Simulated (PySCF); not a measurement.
# SiBr₄: relaxation and vibrations of the singlet

Aim: relax SiBr₄ as a singlet from a hand-made tetrahedral geometry, check by its vibrations whether the end is a minimum, and collect its spectrum and constants.

Computed with PySCF 2.14.0. Level: PBE0, basis Si def2-SVP, Br def2-SVP, no relativity, density fitting.

**1. The starting structure**

5 atoms, charge 0, spin multiplicity 1.

Bond lengths: Si1–Br2 2.300 Å, Si1–Br3 2.300 Å, Si1–Br4 2.300 Å, Si1–Br5 2.300 Å. Angles: Br2–Si1–Br3 109.5°, Br2–Si1–Br4 109.5°, Br2–Si1–Br5 109.5°, Br3–Si1–Br4 109.5°, Br3–Si1–Br5 109.5°, Br4–Si1–Br5 109.5°.

```xyz
5
charge 0 multiplicity 1
Si    0.0000    0.0000    0.0000
Br    1.8779    0.0000    1.3279
Br   -1.8779    0.0000    1.3279
Br    0.0000    1.8780   -1.3279
Br    0.0000   -1.8779   -1.3279
```

**2. Relaxing the singlet from the tetrahedral start**

The steps below are one call of a driver around PySCF. For each, scf.py gives the equivalent set-up of the SCF; relaxations use the driver's own optimiser. Before each start the driver seeks the lowest SCF state from one or more starting densities and follows internal instabilities, so scf.py alone need not reach the same state.

The program finds Td symmetry in the start, which this walk keeps. The walk stops when the largest gradient is under 0.0003 Eh/bohr and the energy has settled too.

scf.py reads:

```python
from pyscf import gto, scf, dft
mol = gto.M(atom='''
Si    -0.000000     0.000000     0.000000
Br     1.877931    -0.000046     1.327898
Br    -1.877931    -0.000000     1.327898
Br     0.000023     1.877954    -1.327865
Br    -0.000023    -1.877908    -1.327930''',
    basis={'Si': 'def2-SVP', 'Br': 'def2-SVP'},
    charge=0, spin=0)
mf = dft.RKS(mol, xc='PBE0')
mf.grids.atom_grid = (50, 194)
aux = {'Si': 'def2-universal-JKFIT', 'Br': 'def2-universal-JKFIT'}
mf = mf.density_fit(auxbasis=aux)
mf.kernel()
```

Energy and gradient, step by step:

```tsv
step	energy (Eh)	change (kJ/mol)	largest symmetric gradient (Eh/bohr)
0	-10583.648022	0.00	0.02265
1	-10583.656973	-23.50	0.01044
2	-10583.658825	-28.36	0.00247
3	-10583.658920	-28.61	0.00021
4	-10583.658921	-28.61	0.00000
```

The walk needed 27 s of wall time on 4 threads, shared host.

Positions (Å) and forces (eV/Å) along the way:

```
step 0
Si   0.000   0.000   0.000   0.000   0.000   0.000
Br   1.878   0.000   1.328  -1.168   0.000  -0.820
Br  -1.878   0.000   1.328   1.168   0.000  -0.820
Br   0.000   1.878  -1.328   0.000  -1.168   0.820
Br   0.000  -1.878  -1.328   0.000   1.168   0.820
step 1
Si   0.000   0.000   0.000   0.000   0.000   0.000
Br   1.831   0.000   1.295  -0.539   0.000  -0.376
Br  -1.831   0.000   1.295   0.539   0.000  -0.376
Br   0.000   1.831  -1.295   0.000  -0.539   0.376
Br   0.000  -1.831  -1.295   0.000   0.539   0.376
step 2
Si   0.000   0.000   0.000   0.000   0.000   0.000
Br   1.792   0.000   1.267   0.125   0.000   0.094
Br  -1.792   0.000   1.267  -0.125   0.000   0.094
Br   0.000   1.792  -1.267   0.000   0.125  -0.094
Br   0.000  -1.792  -1.267   0.000  -0.125  -0.094
step 3
Si   0.000   0.000   0.000   0.000   0.000   0.000
Br   1.800   0.000   1.273  -0.014   0.000  -0.004
Br  -1.800   0.000   1.273   0.014   0.000  -0.004
Br   0.000   1.800  -1.273   0.000  -0.014   0.004
Br   0.000  -1.800  -1.273   0.000   0.014   0.004
step 4
Si   0.000   0.000   0.000   0.000   0.000   0.000
Br   1.799   0.000   1.272  -0.003   0.000   0.004
Br  -1.799   0.000   1.272   0.003   0.000   0.004
Br   0.000   1.799  -1.272   0.000  -0.003  -0.004
Br   0.000  -1.799  -1.272   0.000   0.003  -0.004
```

It settles in Td symmetry, 28.6 kJ/mol below the start, after 4 steps: Si–Br 2.203 Å (×4); Br–Si–Br 109.5° (×6).

**3. Frequencies**

On the finer grid the gradient is checked again; gradients at displacements of ±0.01 bohr then give force constants and infrared intensities.

scf.py: that of step 2 with these lines changed.

```diff
@@ -4,4 +4,4 @@
-Br     1.877931    -0.000046     1.327898
-Br    -1.877931    -0.000000     1.327898
-Br     0.000023     1.877954    -1.327865
-Br    -0.000023    -1.877908    -1.327930''',
+Br     1.799071    -0.000044     1.272136
+Br    -1.799071    -0.000000     1.272136
+Br     0.000022     1.799093    -1.272104
+Br    -0.000022    -1.799049    -1.272167''',
@@ -11 +11 @@
-mf.grids.atom_grid = (50, 194)
+mf.grids.atom_grid = (75, 302)
```

The driver hands on the density of the step before, so the log starts near convergence.

SCF at the final geometry:

```text
init E= -10583.6590667273
  HOMO = -0.317294901107081  LUMO = -0.0586166557167389  gap/eV = 7.03899
cycle= 1 E= -10583.6590667273  delta_E= 2.55e-11  |g|= 1.42e-05  |ddm|= 2.76e-05
  HOMO = -0.317294119936225  LUMO = -0.0586137723419435  gap/eV = 7.03905
cycle= 2 E= -10583.6590667272  delta_E= 9.64e-11  |g|= 2.31e-05  |ddm|= 4.48e-05
  HOMO = -0.317294572047479  LUMO = -0.0586155244315449  gap/eV = 7.03902
cycle= 3 E= -10583.6590667273  delta_E= -1.36e-10  |g|= 1.83e-07  |ddm|= 2.77e-05
  HOMO = -0.317294583192215  LUMO = -0.0586155366321028  gap/eV = 7.03902
cycle= 4 E= -10583.6590667273  delta_E= -9.09e-12  |g|= 7.1e-09  |ddm|= 1.62e-07
  HOMO = -0.317294584159574  LUMO = -0.058615537194171  gap/eV = 7.03902
Extra cycle  E= -10583.6590667273  delta_E= 3.64e-12  |g|= 6.03e-09  |ddm|= 1.67e-08
converged SCF energy = -10583.6590667273
```

The whole step took 37 s.

Geometry: Td; Si–Br 2.203 Å (×4); Br–Si–Br 109.5° (×6).

Harmonic modes (main isotopes):

| symmetry | ω (cm⁻¹) | IR (km/mol) | μ (u) |
| --- | --- | --- | --- |
| e | 84 | 0.0 | 78.92 |
| t2 | 133 | 4.7 | 67.73 |
| a1 | 251 | 0.0 | 78.92 |
| t2 | 504 | 436 | 31.47 |

All wavenumbers are real: a minimum.

Properties at this point:

| Quantity | Value |
| --- | --- |
| Dipole moment | 0.00 D |
| Highest occupied level | -8.63 eV |
| Lowest empty level | -1.60 eV |
| Rotational constants | 0.0165, 0.0165, 0.0165 cm⁻¹ |
| Zero-point energy | 13.9 kJ/mol |
| Principal polarisabilities | 82.8, 82.8, 82.8 bohr³ |
| Atomisation energy without zero-point energy | 1339 kJ/mol |
| Principal traceless quadrupole moments about the centre of mass | 0.00, 0.00, 0.00 D Å |
| Entropy at 298.15 K and 1 bar | 379.4 J/(mol K) |
| Heat capacity Cp at 298.15 K | 96.7 J/(mol K) |
| Enthalpy at 298.15 K above 0 K | 22.25 kJ/mol |
| Rotational symmetry number | 12 |

Charges (e) and bond orders:

| atom | Mulliken | Löwdin | polar tensor | Mayer order to Si1 |
| --- | --- | --- | --- | --- |
| Si1 | 0.68 | 0.10 | 1.92 | – |
| Br2,3,4,5 | -0.17 | -0.03 | -0.48 | 1.11 |

Outer orbital energies (eV). occupied: -9.68, -9.68, -9.36, -9.36, -9.36, -8.63, -8.63, -8.63; empty: -1.60, 0.05, 0.05, 0.05.

Mulliken populations on Si1: s 4.97, p 7.94, d 0.42.

**4. Results**

```
                                 quantity                                     value
                                  minimum                               singlet, Td
                                 geometry  Si–Br 2.203 Å (×4); Br–Si–Br 109.5° (×6)
                       wavenumbers (cm⁻¹)      84 (e), 133 (t2), 251 (a1), 504 (t2)
                            dipole moment                                    0.00 D
     highest occupied, lowest empty level                           -8.63, -1.60 eV
               polar-tensor charge of Si1                                   +1.92 e
                        zero-point energy                               13.9 kJ/mol
                      entropy at 298.15 K                           379.4 J/(mol K)
atomisation energy (no zero-point energy)                               1339 kJ/mol
```

What this shows: The molecule stays Td, as typed, and the end point is a minimum. The strongest infrared band lies at 504 cm⁻¹ (t2). Si1 has a polar-tensor charge of +1.9 e (a dipole derivative, not a static charge), yet symmetry cancels the bond dipoles. Only this shape and spin were tried, so other structures or states may lie lower. Modes under about 90 cm⁻¹ are uncertain by tens of cm⁻¹.

The search up to here took 67 s.
